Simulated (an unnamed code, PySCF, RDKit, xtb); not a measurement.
# Which structure has the formula GaAlSiH3ClO?, part 2 of 3

Task: start from the formula GaAlSiH3ClO, draw up candidate structures, narrow them down in stages, and characterise the one that lies lowest at 298.15 K.

xtb, the unnamed code and PySCF; isolated molecules. Earlier steps stand in the parts before.

### 6 Relaxing the best candidates

3 candidates are relaxed at B3LYP/6-31G* (chosen among the lowest in one piece). The first, c911a:

input.yaml reads:

```yaml
crystal:
  periodic: [false, false, false]
  atoms:
    - {symbol: Al, position_ang: [-2.100962, 0.333723, -0.350531]}
    - {symbol: Cl, position_ang: [-3.059847, 2.103461, -0.001793]}
    - {symbol: Ga, position_ang: [-0.376090, -0.057439, -3.366821]}
    - {symbol: O, position_ang: [-1.275915, 0.161042, -1.806799]}
    - {symbol: Si, position_ang: [-2.020516, -1.561251, 1.129983]}
    - {symbol: H, position_ang: [-0.657825, -2.079851, 1.370102]}
    - {symbol: H, position_ang: [-2.560341, -1.309470, 2.482076]}
    - {symbol: H, position_ang: [-2.769700, -2.746119, 0.660655]}
basis:
  gaussian:
    orbitals: 6-31G_st_-spherical.json
relax:
  f_tol: 0.003
hamiltonian:
  xc: {name: B3LYP}
magnetization:
  spin_polarized: false
  initial_magnetization: 0
scf:
  lower_state_search: off
```

The basis set 6-31G* is read from a file made from the Basis Set Exchange's data (not shown).

Started as:

```console
dft run input.yaml --threads 2 --pin off --max-ram 4350MiB --events-out events.jsonl --progress --plain --runs-dir runs
```

Output:

```text
Warning: RAYON_NUM_THREADS=2 ignored (pool sized by the plan → 2); use --threads N
The last accepted step is kept in runs//last_step.txt (removed where the run ends without a failure and the disk answers)
Functional definition: B3LYP
  name "B3LYP"
  parameter a0 = 0.2
  parameter ax = 0.72
  parameter ac = 0.81
  exchange = (1 - a0 - ax)*slater_x + ax*b88_x + a0*exact_x
  correlation = (1 - ac)*vwn_rpa_c + ac*lyp_c
these checks for a lower state are left out or cut short: stability, starts, cluster_reference, orbital_swaps, neighbouring_geometries, increment
1111 factors; integrals over basis functions are off by at most 6.8e-4 eV
mean field evaluation 1: about -81460.4802 eV, gradient 6.8e1 eV
mean field evaluation 2: about -81367.0153 eV, gradient 1.9e2 eV
mean field evaluation 4: about -81468.8940 eV, gradient 1.1e1 eV
mean field evaluation 8: about -81469.2582 eV, gradient 5.0e-1 eV
mean field evaluation 16: about -81469.2589 eV, gradient 1.7e-5 eV
mean field -81469.25887927 eV, -2993.9400419662 hartree, gradient 3.4e-6 eV, S^2 0.000000; 0 other end points of the search recorded, 0 dependent functions left out
the calculation of the forces begins
reference -81469.25917264 eV, -2993.9400527474 hartree; 43, 43 occupied and 63, 63 virtual orbitals, 1111 factors
relax step   1: F+E_penalty+E_count = -81469.25887927 eV  Δ(F+E_penalty+E_count) = +0.000e0 eV  max|allowed force component| = 1.198e0 eV/Å  Δτ_max = 0.0000 Å  (16 SCF iters, accepted)
these checks for a lower state are left out or cut short: stability, starts, cluster_reference, orbital_swaps, neighbouring_geometries, increment
1111 factors; integrals over basis functions are off by at most 7.3e-4 eV
mean field -81469.37539976 eV, -2993.9443240152 hartree, gradient 2.4e-6 eV, S^2 0.000000; 0 other end points of the search recorded, 0 dependent functions left out
the calculation of the forces begins
reference -81469.37569716 eV, -2993.9443349445 hartree; 43, 43 occupied and 63, 63 virtual orbitals, 1111 factors
relax step   2: F+E_penalty+E_count = -81469.37539976 eV  Δ(F+E_penalty+E_count) = -1.165e-1 eV  max|allowed force component| = 2.472e-1 eV/Å  Δτ_max = 0.1354 Å  (20 SCF iters, accepted)
these checks for a lower state are left out or cut short: stability, starts, cluster_reference, orbital_swaps, neighbouring_geometries, increment
1111 factors; integrals over basis functions are off by at most 7.2e-4 eV
mean field evaluation 32: about -81469.3875 eV, gradient 1.5e-6 eV
mean field -81469.38747585 eV, -2993.9447678033 hartree, gradient 2.2e-6 eV, S^2 0.000000; 0 other end points of the search recorded, 0 dependent functions left out
the calculation of the forces begins
reference -81469.38777282 eV, -2993.9447787168 hartree; 43, 43 occupied and 63, 63 virtual orbitals, 1111 factors
relax step   3: F+E_penalty+E_count = -81469.38747585 eV  Δ(F+E_penalty+E_count) = -1.208e-2 eV  max|allowed force component| = 7.853e-2 eV/Å  Δτ_max = 0.0549 Å  (21 SCF iters, accepted)
[... from here on, the SCF cycles and remarks between the steps are left out ...]
relax step   4: F+E_penalty+E_count = -81469.38976753 eV  Δ(F+E_penalty+E_count) = -2.292e-3 eV  max|allowed force component| = 2.477e-2 eV/Å  Δτ_max = 0.0310 Å  (21 SCF iters, accepted)
relax step   5: F+E_penalty+E_count = -81469.39046238 eV  Δ(F+E_penalty+E_count) = -6.949e-4 eV  max|allowed force component| = 1.432e-1 eV/Å  Δτ_max = 0.0340 Å  (21 SCF iters, accepted)
relax step   6: F+E_penalty+E_count = -81469.39195123 eV  Δ(F+E_penalty+E_count) = -1.489e-3 eV  max|allowed force component| = 6.155e-2 eV/Å  Δτ_max = 0.0299 Å  (21 SCF iters, accepted)
relax step   7: F+E_penalty+E_count = -81469.39254302 eV  Δ(F+E_penalty+E_count) = -5.918e-4 eV  max|allowed force component| = 2.960e-2 eV/Å  Δτ_max = 0.0292 Å  (21 SCF iters, accepted)
relax step   8: F+E_penalty+E_count = -81469.39369747 eV  Δ(F+E_penalty+E_count) = -1.154e-3 eV  max|allowed force component| = 2.388e-2 eV/Å  Δτ_max = 0.0370 Å  (21 SCF iters, accepted)
relax step   9: F+E_penalty+E_count = -81469.39298291 eV  Δ(F+E_penalty+E_count) = +7.146e-4 eV  max|allowed force component| = 3.645e-1 eV/Å  Δτ_max = 0.1981 Å  (20 SCF iters, rejected (line search))
relax step  10: F+E_penalty+E_count = -81469.39462413 eV  Δ(F+E_penalty+E_count) = -9.267e-4 eV  max|allowed force component| = 7.887e-2 eV/Å  Δτ_max = 0.0625 Å  (21 SCF iters, accepted)
relax step  11: F+E_penalty+E_count = -81469.39634711 eV  Δ(F+E_penalty+E_count) = -1.723e-3 eV  max|allowed force component| = 9.951e-2 eV/Å  Δτ_max = 0.0976 Å  (20 SCF iters, accepted)
relax step  12: F+E_penalty+E_count = -81469.39682676 eV  Δ(F+E_penalty+E_count) = -4.797e-4 eV  max|allowed force component| = 1.669e-1 eV/Å  Δτ_max = 0.0566 Å  (21 SCF iters, accepted)
relax step  13: F+E_penalty+E_count = -81469.39877080 eV  Δ(F+E_penalty+E_count) = -1.944e-3 eV  max|allowed force component| = 5.594e-2 eV/Å  Δτ_max = 0.0475 Å  (21 SCF iters, accepted)
relax step  14: F+E_penalty+E_count = -81469.39892208 eV  Δ(F+E_penalty+E_count) = -1.513e-4 eV  max|allowed force component| = 3.436e-2 eV/Å  Δτ_max = 0.0147 Å  (22 SCF iters, accepted)
relax step  15: F+E_penalty+E_count = -81469.39916028 eV  Δ(F+E_penalty+E_count) = -2.382e-4 eV  max|allowed force component| = 1.015e-2 eV/Å  Δτ_max = 0.0163 Å  (21 SCF iters, accepted)
relax step  16: F+E_penalty+E_count = -81469.39923251 eV  Δ(F+E_penalty+E_count) = -7.223e-5 eV  max|allowed force component| = 8.912e-3 eV/Å  Δτ_max = 0.0190 Å  (21 SCF iters, accepted)
relax step  17: F+E_penalty+E_count = -81469.39925035 eV  Δ(F+E_penalty+E_count) = -1.783e-5 eV  max|allowed force component| = 6.158e-3 eV/Å  Δτ_max = 0.0156 Å  (22 SCF iters, accepted)
these checks for a lower state are left out or cut short: stability, starts, cluster_reference, orbital_swaps, neighbouring_geometries, increment
1111 factors; integrals over basis functions are off by at most 7.1e-4 eV
mean field -81469.39925393 eV, -2993.9452006397 hartree, gradient 1.4e-6 eV, S^2 0.000000; 0 other end points of the search recorded, 0 dependent functions left out
the calculation of the forces begins
reference -81469.39955226 eV, -2993.9452116033 hartree; 43, 43 occupied and 63, 63 virtual orbitals, 1111 factors
relax step  18: F+E_penalty+E_count = -81469.39925393 eV  Δ(F+E_penalty+E_count) = -3.582e-6 eV  max|allowed force component| = 2.246e-3 eV/Å  Δτ_max = 0.0018 Å  (13 SCF iters, accepted)
Total energy: -81469.39955226 eV, -2993.9452116033 hartree
Atom 0 at    -1.969322     0.151231    -0.430225 Å, force     0.001035    -0.001858    -0.001566 eV/Å
Atom 1 at    -3.001993     1.982310    -0.065826 Å, force    -0.001374     0.002246     0.000265 eV/Å
Atom 2 at    -0.488380     0.418775    -3.569643 Å, force    -0.000159    -0.000324     0.001303 eV/Å
Atom 3 at    -1.132921    -0.015619    -1.902034 Å, force    -0.000370     0.000294     0.000301 eV/Å
Atom 4 at    -2.046371    -1.623145     1.252409 Å, force     0.000178     0.001651    -0.001751 eV/Å
Atom 5 at    -0.678788    -2.148558     1.530778 Å, force    -0.001347    -0.001562     0.000604 eV/Å
Atom 6 at    -2.632831    -1.154369     2.538147 Å, force     0.000873     0.000159     0.000512 eV/Å
Atom 7 at    -2.870590    -2.766531     0.763266 Å, force     0.001165    -0.000606     0.000332 eV/Å
Dipole moment:     0.255123    -0.212479    -0.302168 e Å
Checks for a lower state left out: stability, starts, cluster_reference, orbital_swaps, neighbouring_geometries, increment
```

It took 1.8 min on 2 threads of AMD EPYC 7R43 (Zen 3), shared host; peak memory 0.24 GiB.

Energy change by step (eV): 0.0000, -0.1165, -0.1286, -0.1309, -0.1316, -0.1331, -0.1337, -0.1348, -0.1341, -0.1357, -0.1375, -0.1379, -0.1399, -0.1400, -0.1403, -0.1404, -0.1404, -0.1404.

After the run. Bond lengths: Al1–Cl2 2.134 Å, Al1–O4 1.701 Å, Ga3–O4 1.840 Å, Al1–Si5 2.447 Å, Si5–H6 1.491 Å, Si5–H7 1.489 Å, Si5–H8 1.492 Å. Angles: Cl2–Al1–O4 118.0°, Cl2–Al1–Si5 119.3°, O4–Al1–Si5 122.6°, Al1–O4–Ga3 159.0°, Al1–Si5–H6 110.8°, Al1–Si5–H7 112.2°, Al1–Si5–H8 110.3°, H6–Si5–H7 108.1°, H6–Si5–H8 107.3°, H7–Si5–H8 107.9°.

### 7 The relaxed candidates

```tsv
label	spin	r2SCAN-D4/def2-SVP (kcal/mol)	B3LYP/6-31G*, relaxed (kcal/mol)	time	note
c911a	singlet	0.0	0.0	1.8 min	
c413a	singlet	20.4	16.1	3.4 min	
c967a	singlet	34.7	23.4	90 s	rearranged to [SiH][O]1[AlH2][Cl][Ga]1 ‡
```

‡ marks the bonded skeleton alone, with all bonds drawn single: no Lewis structure was assigned that passes a check against the bond lengths.

c911a: Bond lengths: Al1–Cl2 2.134 Å, Al1–O4 1.701 Å, Ga3–O4 1.840 Å, Al1–Si5 2.447 Å, Si5–H6 1.491 Å, Si5–H7 1.489 Å, Si5–H8 1.492 Å. Angles: Cl2–Al1–O4 118.0°, Cl2–Al1–Si5 119.3°, O4–Al1–Si5 122.6°, Al1–O4–Ga3 159.0°, Al1–Si5–H6 110.8°, Al1–Si5–H7 112.2°, Al1–Si5–H8 110.3°, H6–Si5–H7 108.1°, H6–Si5–H8 107.3°, H7–Si5–H8 107.9°.

c413a: Bond lengths: Al1–Cl2 2.180 Å, Al1–O4 1.881 Å, Ga3–O4 1.955 Å, Al1–Si5 2.366 Å, O4–Si5 1.824 Å, Al1–H6 1.576 Å, Si5–H7 1.502 Å, Si5–H8 1.494 Å. Some angles: Cl2–Al1–O4 101.2°, Cl2–Al1–Si5 114.0°, O4–Al1–Si5 49.3°, Al1–O4–Ga3 119.0°, Al1–O4–Si5 79.4°, Ga3–O4–Si5 121.6°, Al1–Si5–O4 51.4°, Cl2–Al1–H6 115.9°, O4–Al1–H6 121.6°, Si5–Al1–H6 130.0°.

c967a: Bond lengths: Al1–Cl2 2.301 Å, Cl2–Ga3 2.610 Å, Al1–O4 1.875 Å, Ga3–O4 2.134 Å, O4–Si5 1.689 Å, Si5–H6 1.541 Å, Al1–H7 1.585 Å, Al1–H8 1.585 Å. Some angles: Al1–Cl2–Ga3 83.5°, Cl2–Al1–O4 90.2°, Cl2–Ga3–O4 76.9°, Al1–O4–Ga3 109.5°, Al1–O4–Si5 127.9°, Ga3–O4–Si5 122.6°, Cl2–Al1–H7 108.8°, Cl2–Al1–H8 108.8°, O4–Al1–H7 109.9°, O4–Al1–H8 109.9°.

### 8 Vibrations and thermal terms

The lowest few in one piece go on as finalists. Harmonic vibrations at B3LYP/6-31G* test each finalist and give the zero-point energy and the thermal terms. The first, c911a:

input.yaml reads:

```yaml
crystal:
  periodic: [false, false, false]
  atoms:
    - {symbol: Al, position_ang: [-1.969322, 0.151231, -0.430225]}
    - {symbol: Cl, position_ang: [-3.001993, 1.982310, -0.065826]}
    - {symbol: Ga, position_ang: [-0.488380, 0.418775, -3.569643]}
    - {symbol: O, position_ang: [-1.132921, -0.015619, -1.902034]}
    - {symbol: Si, position_ang: [-2.046371, -1.623145, 1.252409]}
    - {symbol: H, position_ang: [-0.678788, -2.148558, 1.530778]}
    - {symbol: H, position_ang: [-2.632831, -1.154369, 2.538147]}
    - {symbol: H, position_ang: [-2.870590, -2.766531, 0.763266]}
basis:
  gaussian:
    orbitals: 6-31G_st_-spherical.json
hamiltonian:
  xc: {name: B3LYP}
scf:
  lower_state_search: off
phonons: {}
```

The basis set 6-31G* is read from a file made from the Basis Set Exchange's data (not shown).

Started as:

```console
dft run input.yaml --threads 2 --pin off --max-ram 4350MiB --events-out events.jsonl --progress --plain --runs-dir runs
```

Output, cut to the lines that bear on the results:

```text
Warning: RAYON_NUM_THREADS=2 ignored (pool sized by the plan → 2); use --threads N
[... 2 set-up lines as earlier in the session ...]
[...]
1110 factors; integrals over basis functions are off by at most 7.0e-4 eV
[...]
mean field -81469.39924072 eV, -2993.9452001542 hartree, gradient 4.8e-6 eV, S^2 0.000000; 0 other end points of the search recorded, 0 dependent functions left out
[...]
reference -81469.39954257 eV, -2993.9452112469 hartree; 43, 43 occupied and 63, 63 virtual orbitals, 1110 factors
[...]
WARN: phonons: modes at or below zero, which the zero-point energy, F, S and C_V leave out: 1, the lowest at -12.40 cm⁻¹. A minimum has none, and a first-order saddle one
[...]
Atom 5 at    -0.678788    -2.148558     1.530778 Å, force    -0.001335    -0.001572     0.000616 eV/Å
Atom 6 at    -2.632831    -1.154369     2.538147 Å, force     0.000878     0.000162     0.000523 eV/Å
Atom 7 at    -2.870590    -2.766531     0.763266 Å, force     0.001144    -0.000611     0.000331 eV/Å
Dipole moment:     0.255125    -0.212487    -0.302164 e Å
Vibrations: -12.40 28.09 39.27 91.95 190.75 196.35 298.19 442.17 466.94 488.77 547.13 870.18 945.11 947.62 955.87 2219.65 2229.91 2244.32 cm⁻¹, zero-point energy 0.818436 eV
Checks for a lower state left out: stability, starts, cluster_reference, orbital_swaps, neighbouring_geometries, increment
```

It took 3.9 min on 2 threads of AMD EPYC 7R43 (Zen 3), shared host; peak memory 0.24 GiB.

### 9 Zero-point energy and free-energy terms

At 298.15 K and 1 atm, ideal gas, rigid rotor and harmonic oscillator:

```tsv
label	SMILES	spin	point group	lowest mode (cm⁻¹)	zero-point (kcal/mol)	G − E (kcal/mol)
c911a	[SiH3][Al]([Cl])[O][Ga] ‡	singlet	C1	12i	18.9	-4.6
c413a	[Cl][AlH]1[SiH2][O]1[Ga] ‡	singlet	C1	24	18.6	-4.1
c967a	[SiH][O]1[AlH2][Cl][Ga]1 ‡	singlet	Cs	49	17.3	-4.8
```

Chiral structures get −RT ln 2 for their mirror image.

‡ marks the bonded skeleton alone, with all bonds drawn single: no Lewis structure was assigned that passes a check against the bond lengths.

c911a keeps an imaginary mode, a small one that points to a nearly free motion; the harmonic terms are rough for it.

### 10 Energies at the top level

Single points at CCSD(T)/def2-SVP + MP2/def2-TZVPP - MP2/def2-SVP on the refined geometries decide the order.

c911a, CCSD(T)/def2-SVP:

input.yaml reads:

```yaml
crystal:
  periodic: [false, false, false]
  atoms:
    - symbol: Al
      position_ang: [-1.969322, 0.151231, -0.430225]
    - symbol: Cl
      position_ang: [-3.001993, 1.982310, -0.065826]
    - symbol: Ga
      position_ang: [-0.488380, 0.418775, -3.569643]
    - symbol: O
      position_ang: [-1.132921, -0.015619, -1.902034]
    - symbol: Si
      position_ang: [-2.046371, -1.623145, 1.252409]
    - symbol: H
      position_ang: [-0.678788, -2.148558, 1.530778]
    - symbol: H
      position_ang: [-2.632831, -1.154369, 2.538147]
    - symbol: H
      position_ang: [-2.870590, -2.766531, 0.763266]
basis:
  gaussian:
    orbitals: def2-SVP
correlation:
  method: ccsd_t
  frozen_orbitals: {O: 1, Cl: 5, Ga: 9, Al: 5, H: 0, Si: 5}
```

Started as:

```console
dft run input.yaml --threads 2 --pin off --max-ram 4350MiB --events-out events.jsonl --progress --plain --runs-dir runs
```

Output, cut to the lines that bear on the results:

```text
Warning: RAYON_NUM_THREADS=2 ignored (pool sized by the plan → 2); use --threads N
Functional definition: HF
  name "HF"
[...]
1083 factors; integrals over basis functions are off by at most 1.1e-3 eV
[...]
mean field -81355.71958838 eV, -2989.7675499856 hartree, gradient 9.3e-7 eV, S^2 0.000000; 0 other end points of the search recorded, 0 dependent functions left out
25 core orbitals not correlated: weight in the atoms' cores, before any rotation towards them, 1.000 or more for the frozen orbitals, at most 0.000 for the correlated occupied ones
reference -81355.71958838 eV, -2989.7675499856 hartree; 18, 18 occupied and 72, 72 virtual orbitals, 1083 factors
second order -18.03562881 eV of doubles, -0.00000000 eV of singles
cycle   1  -18.22042459 eV  change   -1.8e-1 eV  update   1.4e-1
[...]
cycle  10  -19.02693022 eV  change    4.3e-6 eV  update   1.4e-5
perturbative correction -0.54994847 eV, -0.0202102334 hartree
Total energy: -81375.29646707 eV, -2990.4869870076 hartree
```

It took 18 s on 2 threads of AMD EPYC 7R43 (Zen 3), shared host; peak memory 0.48 GiB.

### 11 c911a at MP2/def2-TZVPP

input.yaml reads:

```yaml
crystal:
  periodic: [false, false, false]
  atoms:
    - {symbol: Al, position_ang: [-1.969322, 0.151231, -0.430225]}
    - {symbol: Cl, position_ang: [-3.001993, 1.982310, -0.065826]}
    - {symbol: Ga, position_ang: [-0.488380, 0.418775, -3.569643]}
    - {symbol: O, position_ang: [-1.132921, -0.015619, -1.902034]}
    - {symbol: Si, position_ang: [-2.046371, -1.623145, 1.252409]}
    - {symbol: H, position_ang: [-0.678788, -2.148558, 1.530778]}
    - {symbol: H, position_ang: [-2.632831, -1.154369, 2.538147]}
    - {symbol: H, position_ang: [-2.870590, -2.766531, 0.763266]}
basis:
  gaussian:
    orbitals: def2-TZVPP
correlation:
  method: mp2
  frozen_orbitals: {O: 1, Cl: 5, Ga: 9, Al: 5, H: 0, Si: 5}
```

Started as:

```console
dft run input.yaml --threads 2 --pin off --max-ram 4350MiB --events-out events.jsonl --progress --plain --runs-dir runs
```

Output, cut to the lines that bear on the results:

```text
Warning: RAYON_NUM_THREADS=2 ignored (pool sized by the plan → 2); use --threads N
[... 2 set-up lines as earlier in the session ...]
[...]
1496 factors; integrals over basis functions are off by at most 9.9e-4 eV
[...]
mean field -81374.47921958 eV, -2990.4569537164 hartree, gradient 1.2e-6 eV, S^2 0.000000; 0 other end points of the search recorded, 0 dependent functions left out
25 core orbitals not correlated: weight in the atoms' cores, before any rotation towards them, 1.000 or more for the frozen orbitals, at most 0.000 for the correlated occupied ones
reference -81374.47921958 eV, -2990.4569537164 hartree; 18, 18 occupied and 204, 204 virtual orbitals, 1496 factors
second order -22.28201781 eV of doubles, -0.00000000 eV of singles
Total energy: -81396.76123739 eV, -2991.2758027676 hartree
```

Wall time 12 s (2 threads of AMD EPYC 7R43 (Zen 3), shared host); peak memory 0.64 GiB.

(Part 2 of 3 ends here.)
